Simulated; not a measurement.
**PF2: one candidate of a structure search**

Aim: relax a trial structure of PF2 and see where it ends.

Computed with an electronic-structure code (DFT PBE+D3(BJ), scalar-relativistic, plane waves, PAW, unless a step's input says otherwise).

**1. The system as given**

It takes space group Fm-3m (No. 225, cubic). Conventional cell: a = 5.617 Å, b = 5.617 Å, c = 5.617 Å, α = 90.00°, β = 90.00°, γ = 90.00°. P (site symmetry m-3m) is surrounded by 8 F at 2.43 Å. F (site symmetry -43m) is surrounded by 4 P at 2.43 Å.

As a file:

```xyz
3
Lattice="0.0000 2.8084 2.8084 2.8084 0.0000 2.8084 2.8084 2.8084 0.0000" Properties=species:S:1:pos:R:3 pbc="T T T"
P     0.0000    0.0000    0.0000
F     1.4042    1.4042    1.4042
F     4.2126    4.2126    4.2126
```

A structure generator made this guess: species swapped into a database cell of Rb2S (Fm-3m, No. 225), with F on the Rb sites and P on the S sites. Its size is a rough estimate.

**2. Probe: one point on a coarse mesh**

Contents of input.yaml:

```yaml
crystal:
  lattice:
    - [0.0, 2.80837694, 2.80837694]
    - [2.80837694, 0.0, 2.80837694]
    - [2.80837694, 2.80837694, 0.0]
  atoms:
    - { symbol: P, position: [0.0, 0.0, 0.0] }
    - { symbol: F, position: [0.25, 0.25, 0.25] }
    - { symbol: F, position: [0.75, 0.75, 0.75] }
basis:
  ecutwfc: 420
kpoints:
  mp_grid: { grid: [6, 6, 6] }
hamiltonian:
  xc: pbe
  dispersion: d3bj
scf:
  occupations: { method: gaussian, width: 0.1 }
  lower_state_search: "off"
output:
  forces: true
  stress: true
  eigenvalues: true
```

The run is started by

```console
$ dft run input.yaml --threads 1 --pin off --max-ram 2560MiB --backend cpu --events-out ev --progress --plain --runs-dir out
```

The log of the run, shortened:

```text
Warning: RAYON_NUM_THREADS=1 ignored (pool sized by the plan → 1); use --threads N
[...]
Pseudopotentials: kind: paw
Pseudopotential: P, paw, valence charge 5, recommended cutoff 420 eV (normal), P.paw
Pseudopotential: F, paw, valence charge 7, recommended cutoff 420 eV (normal), F.paw
Functional definition: PBE
[...]
Crystal: 3 atoms, lattice volume = 44.299 Å³
Basis set: ecut = 420 eV, 893 PW (Γ), exchange–correlation on 54×54×54 points (8 copies of the dense FFT grid, shifted against one another)
Bands: 14, of which v1, the nominal top of the filled ones, is band 10 counted from 1 (9 counted from 0)
Symmetry: 48 space group operations
Space group: Fm-3m (ITA 225), of the structure as read, at distance tolerance 3.5e-5 Å
k-points: 16 of 216
[...]
WARN: dispersion: an atom stands within reach of a switch of its C6 between two reference coordination numbers of its element: through that C6 alone, e_disp changes by 0.025 eV or more while the distances to its neighbours run over a stretch of 0.05 Å that contains this geometry (sites [...]
SCF converged after 6 iterations
Free energy (F): -2368.992296 eV
[...]
E sigma→0 (E₀):  -2368.989663 eV
Entropy (-TS):   -0.005268 eV (-1.756 meV/atom)
Fermi energy:    4.525200 eV
[...]
--- Forces (eV/Å), atoms counted from 1 ---
  atom   1  P     -0.00000000    -0.00000000    -0.00000000
  atom   2  F     -0.00000000     0.00000000     0.00000000
  atom   3  F     -0.00000000    -0.00000000    -0.00000000
[...]
--- Stress (GPa, compression-positive) ---
       -9.827601       0.000000       0.000000
       -0.000000      -9.827601      -0.000000
        0.000000      -0.000000      -9.827601
  P = ⅓ Tr σ = -9.8276 GPa (-98.276 kbar)
--- Band table (eV; the first three rows and the last of 16) ---
  k-point 0: bands = ["-19.5855", "-18.7242", "-5.2376", "-1.1724", "-1.1724", "-1.1724", "-0.3609", "-0.3609", "-0.3609", "4.6790", "4.6790", "4.6790", "12.4399", "14.4571"]
[...]
```

It took 1.2 s on 1 thread of Intel Xeon at 2.70GHz, shared host; peak memory 0.3 GiB.

The probe gives pressure -9.8 GPa, largest force 0.00 eV/Å, gap on this mesh none (metal). A guess like this is first relaxed loosely on the coarse mesh.

**3. Spin check on a coarse mesh**

Changes to input.yaml since step 2:

```diff
@@ -7,4 +7,4 @@
     - { symbol: P, position: [0.0, 0.0, 0.0] }
-    - { symbol: F, position: [0.25, 0.25, 0.25] }
-    - { symbol: F, position: [0.75, 0.75, 0.75] }
+    - { symbol: F, position: [0.25, 0.25, 0.25], spin: 1.0 }
+    - { symbol: F, position: [0.75, 0.75, 0.75], spin: 1.0 }
 basis:
@@ -23 +23,4 @@
   eigenvalues: true
+  populations: true
+magnetization:
+  spin_polarized: true
```

The run is started by

```console
$ dft run input.yaml --threads 1 --pin off --max-ram 2560MiB --backend cpu --events-out ev --progress --plain --runs-dir out
```

The log of the run, shortened:

```text
[...]
SCF converged after 15 iterations
Magnetization: -0.0000 μB (9.5000 up, 9.5000 down)
Absolute magnetization: 0.0000 μB (∫|ρ↑−ρ↓|, with the PAW one-centre terms)
Spin contamination: 0.0000 ħ² per cell (⟨S²⟩ above its minimum at these occupations)
Per-site moments (μB) at R_I (Å): [(-1.0188199542120243e-6, 1.0032518815449927), (6.608308567998593e-8, 1.0032518815449927), (6.608308568632856e-8, 1.0032518815449927)]
[...]
  P = ⅓ Tr σ = -9.8276 GPa (-98.276 kbar)
--- Band table (eV; the first three rows and the last of 32) ---
  k-point 0 ↑: bands = ["-19.5855", "-18.7241", "-5.2376", "-1.1724", "-1.1724", "-1.1724", "-0.3608", "-0.3608", "-0.3608", "4.6790", "4.6790", "4.6790", "12.4398", "14.4571", "14.4571"]
[...]
--- Löwdin populations: 3 sites ---
  site symbol       q [e]    m [muB]
     0      P      4.0796    -0.0000
     1      F      7.4157     0.0000
     2      F      7.4157     0.0000
  spilling = 0.004688 (of n_electrons = 19.000000)
```

Run time: 4.4 s. Hardware: 1 thread of Intel Xeon at 2.70GHz, shared host; peak memory 0.3 GiB.

By site:

```
atom  Löwdin electrons
  P1              4.08
  F2              7.42
  F3              7.42
```

The same cell is solved with trial moments on F. The largest site moment that stays is 0.00 μB and the cell's total 0.00 μB. The workflow keeps spin only above 0.25 μB on a site, so the next run goes without spin.

(Continued in part 2 of 3.)
